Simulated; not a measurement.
# Li started in the widest void in antifluorite Li2S, 97 atoms, charge +1

How does the host give way around this defect, what does it cost to form, and which levels does it put into the gap? The levels of theory are PBEsol and HSE06.

Program: an electronic-structure code, PAW, plane waves. These are calculated values, not measurements.

### Step 1. The starting cell

97 atoms (65 Li, 32 S); a = 11.314 Å, b = 11.314 Å, c = 11.314 Å, α = 90.00°, β = 90.00°, γ = 90.00°. All atoms were shaken off their sites by about 0.02 Å along each axis. Defect site 1: (0.500, 0.750, 0.500).

The runs, in order: (2) PBEsol relaxation at the single k point (¼, ¼, ¼), on 1 × NVIDIA H100 80GB HBM3 with 2 threads of AMD EPYC 7R13; (3) HSE06 single point at the single k point (¼, ¼, ¼), on 1 × NVIDIA H100 80GB HBM3 with 2 threads of AMD EPYC 7R13.

### Step 2. Relaxation of the positions (PBEsol)

in.yaml

```yaml
crystal:
  lattice:
    - [11.313908, 0.000000, 0.000000]
    - [0.000000, 11.313908, 0.000000]
    - [0.000000, 0.000000, 11.313908]
  atoms:
    - { symbol: Li, position: [0.374786, 0.124219, 0.126940] }
    - { symbol: Li, position: [0.375413, 0.128024, 0.623758] }
    - { symbol: Li, position: [0.375549, 0.624372, 0.126311] }
    - { symbol: Li, position: [0.374194, 0.624551, 0.624461] }
    - { symbol: Li, position: [0.876711, 0.127009, 0.126286] }
    - { symbol: Li, position: [0.873616, 0.124811, 0.623556] }
    - { symbol: Li, position: [0.876088, 0.623697, 0.122947] }
    - { symbol: Li, position: [0.874365, 0.626276, 0.624459] }
    - { symbol: Li, position: [0.123477, 0.374582, 0.125315] }
    - { symbol: Li, position: [0.124582, 0.377950, 0.625113] }
    - { symbol: Li, position: [0.125153, 0.874896, 0.127022] }
    - { symbol: Li, position: [0.122822, 0.876794, 0.625399] }
    - { symbol: Li, position: [0.625174, 0.373461, 0.129223] }
    - { symbol: Li, position: [0.624728, 0.375015, 0.624969] }
    - { symbol: Li, position: [0.623789, 0.878874, 0.123863] }
    - { symbol: Li, position: [0.624417, 0.875784, 0.626840] }
    - { symbol: Li, position: [0.124931, 0.125612, 0.376478] }
    - { symbol: Li, position: [0.126446, 0.124498, 0.873295] }
    - { symbol: Li, position: [0.124801, 0.625110, 0.373751] }
    - { symbol: Li, position: [0.126362, 0.624105, 0.879102] }
    - { symbol: Li, position: [0.626516, 0.126613, 0.374074] }
    - { symbol: Li, position: [0.623027, 0.123625, 0.872509] }
    - { symbol: Li, position: [0.626273, 0.625230, 0.375106] }
    - { symbol: Li, position: [0.629059, 0.625981, 0.874732] }
    - { symbol: Li, position: [0.126224, 0.125530, 0.125472] }
    - { symbol: Li, position: [0.124793, 0.125938, 0.626442] }
    - { symbol: Li, position: [0.126885, 0.624536, 0.124117] }
    - { symbol: Li, position: [0.125582, 0.626192, 0.628604] }
    - { symbol: Li, position: [0.625402, 0.126232, 0.125119] }
    - { symbol: Li, position: [0.623108, 0.127018, 0.628977] }
    - { symbol: Li, position: [0.625004, 0.623737, 0.123527] }
    - { symbol: Li, position: [0.622396, 0.628030, 0.627528] }
    - { symbol: Li, position: [0.372674, 0.372559, 0.375122] }
    - { symbol: Li, position: [0.371998, 0.375801, 0.875834] }
    - { symbol: Li, position: [0.377222, 0.875353, 0.375460] }
    - { symbol: Li, position: [0.374768, 0.874589, 0.873811] }
    - { symbol: Li, position: [0.875801, 0.375228, 0.372721] }
    - { symbol: Li, position: [0.875634, 0.374155, 0.873269] }
    - { symbol: Li, position: [0.877825, 0.872563, 0.376149] }
    - { symbol: Li, position: [0.873844, 0.875186, 0.874153] }
    - { symbol: Li, position: [0.376648, 0.375722, 0.127496] }
    - { symbol: Li, position: [0.375957, 0.373684, 0.624723] }
    - { symbol: Li, position: [0.378074, 0.877228, 0.121898] }
    - { symbol: Li, position: [0.375047, 0.871049, 0.626127] }
    - { symbol: Li, position: [0.874755, 0.374979, 0.125879] }
    - { symbol: Li, position: [0.877375, 0.375498, 0.626275] }
    - { symbol: Li, position: [0.876157, 0.875268, 0.129132] }
    - { symbol: Li, position: [0.873522, 0.875366, 0.626488] }
    - { symbol: Li, position: [0.376163, 0.123733, 0.375206] }
    - { symbol: Li, position: [0.375144, 0.125481, 0.873992] }
    - { symbol: Li, position: [0.376341, 0.622645, 0.375279] }
    - { symbol: Li, position: [0.376296, 0.624302, 0.872967] }
    - { symbol: Li, position: [0.878145, 0.126351, 0.376488] }
    - { symbol: Li, position: [0.874127, 0.121706, 0.873160] }
    - { symbol: Li, position: [0.872807, 0.624414, 0.376635] }
    - { symbol: Li, position: [0.875115, 0.622675, 0.874584] }
    - { symbol: Li, position: [0.121129, 0.377202, 0.371858] }
    - { symbol: Li, position: [0.125611, 0.373915, 0.876710] }
    - { symbol: Li, position: [0.123497, 0.877913, 0.374518] }
    - { symbol: Li, position: [0.121994, 0.872200, 0.874260] }
    - { symbol: Li, position: [0.624632, 0.376697, 0.374430] }
    - { symbol: Li, position: [0.626916, 0.375929, 0.873866] }
    - { symbol: Li, position: [0.623432, 0.877558, 0.376246] }
    - { symbol: Li, position: [0.625864, 0.873261, 0.876765] }
    - { symbol: Li, position: [0.500371, 0.748355, 0.501442] }
    - { symbol: S, position: [0.999373, 0.000084, 0.997759] }
    - { symbol: S, position: [0.997335, 0.999460, 0.500236] }
    - { symbol: S, position: [0.996771, 0.495469, 0.003191] }
    - { symbol: S, position: [0.000064, 0.497674, 0.499312] }
    - { symbol: S, position: [0.497722, 0.997771, 0.002355] }
    - { symbol: S, position: [0.498109, 0.000826, 0.499538] }
    - { symbol: S, position: [0.499556, 0.501364, 0.000138] }
    - { symbol: S, position: [0.502784, 0.499401, 0.501733] }
    - { symbol: S, position: [0.249412, 0.247732, 0.000812] }
    - { symbol: S, position: [0.246869, 0.247708, 0.500853] }
    - { symbol: S, position: [0.250459, 0.750879, 0.000917] }
    - { symbol: S, position: [0.248331, 0.751214, 0.498706] }
    - { symbol: S, position: [0.752294, 0.245694, 0.997522] }
    - { symbol: S, position: [0.751244, 0.247152, 0.500702] }
    - { symbol: S, position: [0.748772, 0.750978, 0.999661] }
    - { symbol: S, position: [0.750184, 0.749399, 0.503703] }
    - { symbol: S, position: [0.252103, 0.998977, 0.248743] }
    - { symbol: S, position: [0.249515, 0.998796, 0.746761] }
    - { symbol: S, position: [0.248550, 0.502682, 0.245654] }
    - { symbol: S, position: [0.250686, 0.501586, 0.751202] }
    - { symbol: S, position: [0.750435, 0.000446, 0.251022] }
    - { symbol: S, position: [0.753823, 0.000213, 0.751781] }
    - { symbol: S, position: [0.749548, 0.501649, 0.251989] }
    - { symbol: S, position: [0.749901, 0.500388, 0.749621] }
    - { symbol: S, position: [0.001500, 0.250411, 0.251703] }
    - { symbol: S, position: [0.000315, 0.250896, 0.750351] }
    - { symbol: S, position: [0.999136, 0.751264, 0.249201] }
    - { symbol: S, position: [0.998485, 0.748530, 0.752017] }
    - { symbol: S, position: [0.498020, 0.249890, 0.251381] }
    - { symbol: S, position: [0.500417, 0.247990, 0.748142] }
    - { symbol: S, position: [0.500281, 0.750416, 0.249648] }
    - { symbol: S, position: [0.501824, 0.749880, 0.749325] }
  symmetry: { detect: false }
kpoints:
  mp_grid: { grid: [1, 1, 1], shift: [0.25, 0.25, 0.25] }
hamiltonian:
  xc: pbesol
total_charge: 1
scf:
  occupations: { method: fermi_dirac, width: 0.01 }
relax:
  f_tol: 0.03
  max_steps: 80
  escape_saddle: false
  adjacent_minimum: "off"
output:
  forces: true
  eigenvalues: true
  populations: true
  charged_corrections: { epsilon: 7.5 }
```

The run is started by

```bash
$ dft run in.yaml --threads 2 --pin off --max-ram 30400MiB --runs-dir r --events-out ev --progress --plain --backend cuda --devices 0, --max-vram 18GiB
```

The runs that follow: HSE06 single point.

What does the calculation give? Wanted: for each run, formation energy; host gap; top filled to lowest empty.

The runs gave:

```
             level        time  formation energy (eV)  host gap (eV)  top filled to lowest empty (eV)
PBEsol, relaxation  26 s (GPU)                  -1.97           3.20                             3.80
             HSE06  68 s (GPU)                  -2.57           4.33                             4.94
```

| quantity | value |
| --- | --- |
| relaxation | 4 recorded steps, 0.94 eV gained |
| largest shift | 0.16 Å (Li32 and others alike) |

**Reading.** Relaxation gains 0.94 eV, with shifts up to 0.16 Å (Li32 and others alike). The formation energy at E_F = VBM goes from -1.97 eV (PBEsol) to -2.57 eV (HSE06), as the host gap goes from 3.20 to 4.33 eV. The reservoirs are the elements' reference phases; where the defect changes the composition, the value depends on that choice. HSE06 shows no level inside the gap that the count of atoms sharing it marks as tightly localised. The host's edges were read at Γ, so band-like levels at this k point need not coincide with them. One k point and a cell of this size can leave errors of several tenths of an eV. The dielectric constant of 7.5 in the correction is an assumed value.
